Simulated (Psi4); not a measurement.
**U-r2SCAN/cc-pVTZ run of GaHCl (SMILES [Cl][GaH])**

What is the energy change on altering one bond length of GaHCl at U-r2SCAN/cc-pVTZ? 

The calculation is run with Psi4 1.11.

2 further runs of the same task are left out: 2 set aside as unsound or not needed.

## (1) Starting point

The species is GaHCl (3 atoms), meant as a doublet with charge 0. As SMILES, `[Cl][GaH]`. The coordinates come from a PBE0-D4/def2-TZVP relaxation.

Bond lengths: Cl1–Ga2 2.168 Å, Ga2–H3 1.604 Å. Angles: Cl1–Ga2–H3 115.5°.

## (2) Energy and forces at U-r2SCAN/cc-pVTZ

Contents of calc.py:

```python
import psi4

psi4.set_memory(1600000000)
psi4.set_num_threads(1)
psi4.set_output_file('run.log', False)

molecule = psi4.geometry("""
0 2
Cl     1.530700    -0.191300     0.805700
Ga    -0.331100    -0.583500    -0.232800
H     -1.210500     0.710000    -0.586300
units angstrom
symmetry c1
""")

psi4.set_options({
    'basis': 'cc-pVTZ',
    'reference': 'uks',
    'puream': True,
    'e_convergence': 1e-09,
    'd_convergence': 1e-08,
    'scf_type': 'pk',
    'dft_radial_points': 99,
    'dft_spherical_points': 590,
    'maxiter': 200,
})

result, w = psi4.gradient('r2scan', return_wfn=True)
psi4.oeprop(w, 'DIPOLE', 'WIBERG_LOWDIN_INDICES', 'QUADRUPOLE')
print('gradient / Eh bohr^-1')
print(result.np.round(6))
print(f'energy = {w.energy():.10f} Eh')
```

Command:

```
$ python calc.py
```

run.log:

```text
[...]
  Running in c1 symmetry.
[...]
  Nuclear repulsion =  141.693116369598556
[...]
  Multiplicity = 2
[...]
  Nalpha       = 25
  Nbeta        = 24
[...]
    Number of basis functions: 91
[...]
   @UKS iter   1: -2384.01645367446054   -1.69180e+00   2.36986e-02 DIIS/ADIIS
[...]
   @UKS iter  15: -2385.67944732705746   -2.27374e-12   4.70804e-09 DIIS
[...]
   @S^2 Observed:                7.568834228E-01
[...]
    Orbital Energies [Eh]
    ---------------------
    Alpha Occupied:
       1A   -372.033331     2A   -101.203669     3A    -45.781124
       4A    -40.504469     5A    -40.502602     6A    -40.501508
       7A     -9.357066     8A     -7.099407     9A     -7.095312
      10A     -7.094583    11A     -5.478033    12A     -3.746682
      13A     -3.739869    14A     -3.736576    15A     -0.804446
      16A     -0.789517    17A     -0.789514    18A     -0.786870
      19A     -0.784117    20A     -0.748384    21A     -0.429661
      22A     -0.334444    23A     -0.301469    24A     -0.298022
      25A     -0.208250
    Alpha Virtual:
[...]
  @UKS Final Energy: -2385.67944732705746
   => Energetics <=
    Nuclear Repulsion Energy =            141.6931163695985560
    One-Electron Energy =               -3602.2234393329817976
    Two-Electron Energy =                1178.4736693834524885
    DFT Exchange-Correlation Energy =    -103.6227937471266927
    Empirical Dispersion Energy =           0.0000000000000000
    VV10 Nonlocal Energy =                  0.0000000000000000
    Total Energy =                      -2385.6794473270574599
[...]
  -Total Gradient:
     Atom            X                  Y                   Z
    ------   -----------------  -----------------  -----------------
       1        0.000223721260    -0.000201143755    -0.000000000000
       2        0.001185015334    -0.000725788680     0.000000000003
       3       -0.000932952728     0.000925508179    -0.000000000000
[...]
 Multipole Moments:
 ------------------------------------------------------------------------------------
     Multipole            Electronic (a.u.)      Nuclear  (a.u.)        Total (a.u.)
 ------------------------------------------------------------------------------------
 L = 1.  Multiply by 2.5417464519 to convert [e a0] to [Debye]
 Dipole X            :         -2.4639998            1.7407233           -0.7232764
 Dipole Y            :         -1.9850149            1.7932045           -0.1918104
 Dipole Z            :          0.0000000           -0.0000000            0.0000000
 Magnitude           :                                                    0.7482780
 L = 2.  Multiply by 1.3450342976 to convert [e a0^2] to [Debye ang]
 Quadrupole XX       :       -211.7796886          188.2825912          -23.4970974
 Quadrupole XY       :        -25.8577581           26.0743157            0.2165576
[...]
```

Standard output:

```text
gradient / Eh bohr^-1
[[ 0.000224 -0.000201 -0.      ]
 [ 0.001185 -0.000726  0.      ]
 [-0.000933  0.000926 -0.      ]]
energy = -2385.6794473271 Eh
```

Run time: 95 s. Hardware: 1 thread of Intel Xeon 6975P-C (Granite Rapids), shared host; peak memory 1.6 GiB.

## (3) The distorted shape at the same level

Contents of clgah.inp:

```
memory 1600 MB

molecule {
  0 2
  Cl     2.089228    -0.073642     1.117243
  Ga    -0.331100    -0.583500    -0.232800
  H     -1.210500     0.710000    -0.586300
  symmetry c1
  no_reorient
  no_com
}

set {
  basis cc-pVTZ
  reference uks
  puream true
  e_convergence 1e-09
  d_convergence 1e-08
  scf_type pk
  dft_radial_points 99
  dft_spherical_points 590
  maxiter 200
}

result, w = gradient('r2scan', return_wfn=True)
```

Command:

```
$ psi4 -n 1 clgah.inp clgah.out
```

clgah.out:

```text
[...]
  Running in c1 symmetry.
[...]
  Nuclear repulsion =  111.566301846737446
[...]
  Multiplicity = 2
[...]
  Nalpha       = 25
  Nbeta        = 24
[...]
    Number of basis functions: 91
[...]
   @UKS iter   1: -2384.14286583289550   -2.12966e+00   2.19826e-02 DIIS/ADIIS
[...]
   @UKS iter  17: -2385.63494111718728   -2.72848e-12   4.53670e-09 DIIS
[...]
   @S^2 Observed:                7.607099226E-01
[...]
    Orbital Energies [Eh]
    ---------------------
    Alpha Occupied:
       1A   -372.071182     2A   -101.165633     3A    -45.817658
       4A    -40.540689     5A    -40.539694     6A    -40.538141
       7A     -9.316066     8A     -7.060763     9A     -7.053556
      10A     -7.053425    11A     -5.513242    12A     -3.780942
      13A     -3.776668    14A     -3.770930    15A     -0.825105
      16A     -0.824132    17A     -0.820104    18A     -0.819934
      19A     -0.816914    20A     -0.704745    21A     -0.441872
      22A     -0.301045    23A     -0.251505    24A     -0.248174
      25A     -0.240294
    Alpha Virtual:
[...]
  @UKS Final Energy: -2385.63494111718728
   => Energetics <=
    Nuclear Repulsion Energy =            111.5663018467374457
    One-Electron Energy =               -3541.7050929549018292
    Two-Electron Energy =                1148.0394151585162490
    DFT Exchange-Correlation Energy =    -103.5355651675397297
    Empirical Dispersion Energy =           0.0000000000000000
    VV10 Nonlocal Energy =                  0.0000000000000000
    Total Energy =                      -2385.6349411171872816
[...]
 Multipole Moments:
 ------------------------------------------------------------------------------------
     Multipole            Electronic (a.u.)      Nuclear  (a.u.)        Total (a.u.)
 ------------------------------------------------------------------------------------
 L = 1.  Multiply by 2.5417464519 to convert [e a0] to [Debye]
 Dipole X            :        -47.2148386           45.4333171           -1.7815215
 Dipole Y            :         34.8093975          -35.2063801           -0.3969826
 Dipole Z            :        -22.1418250           21.1460939           -0.9957311
 Magnitude           :                                                    2.0791571
[...]
  -Total Gradient:
     Atom            X                  Y                   Z
    ------   -----------------  -----------------  -----------------
       1        0.039103872997     0.007766185560     0.021768210879
       2       -0.039527689203    -0.005825429376    -0.021816506340
       3        0.000727559707    -0.001994991843     0.000206766994
[...]
```

It took 84 s on 1 thread of Intel Xeon 6975P-C (Granite Rapids), shared host; peak memory 1.6 GiB.

## (4) Summary of results

At U-r2SCAN/cc-pVTZ:

| quantity | value |
| --- | --- |
| first shape: total energy | -2385.67945 Eh |
| first shape: dipole moment | 1.90 D |
| first shape: HOMO energy (highest over α and β) | -5.67 eV |
| first shape: LUMO energy (lowest over α and β) | -3.61 eV |
| first shape: ⟨S²⟩ | 0.757 |
| first shape: largest force on an atom | 0.071 eV/Å |
| distorted shape: total energy | -2385.63494 Eh |
| distorted shape: dipole moment | 5.28 D |
| distorted shape: HOMO energy (highest over α and β) | -6.54 eV |
| distorted shape: LUMO energy (lowest over α and β) | -4.84 eV |
| distorted shape: ⟨S²⟩ | 0.761 |
| distorted shape: largest force on an atom | 2.341 eV/Å |
| energy change with the Cl1–Ga2 bond stretched from 2.168 to 2.818 Å | 1.211 eV |

**Reading.** With the Cl1–Ga2 bond stretched from 2.168 to 2.818 Å the energy rises by 1.21 eV (117 kJ/mol). The first shape isn't relaxed at this level, so the change isn't measured from a minimum.
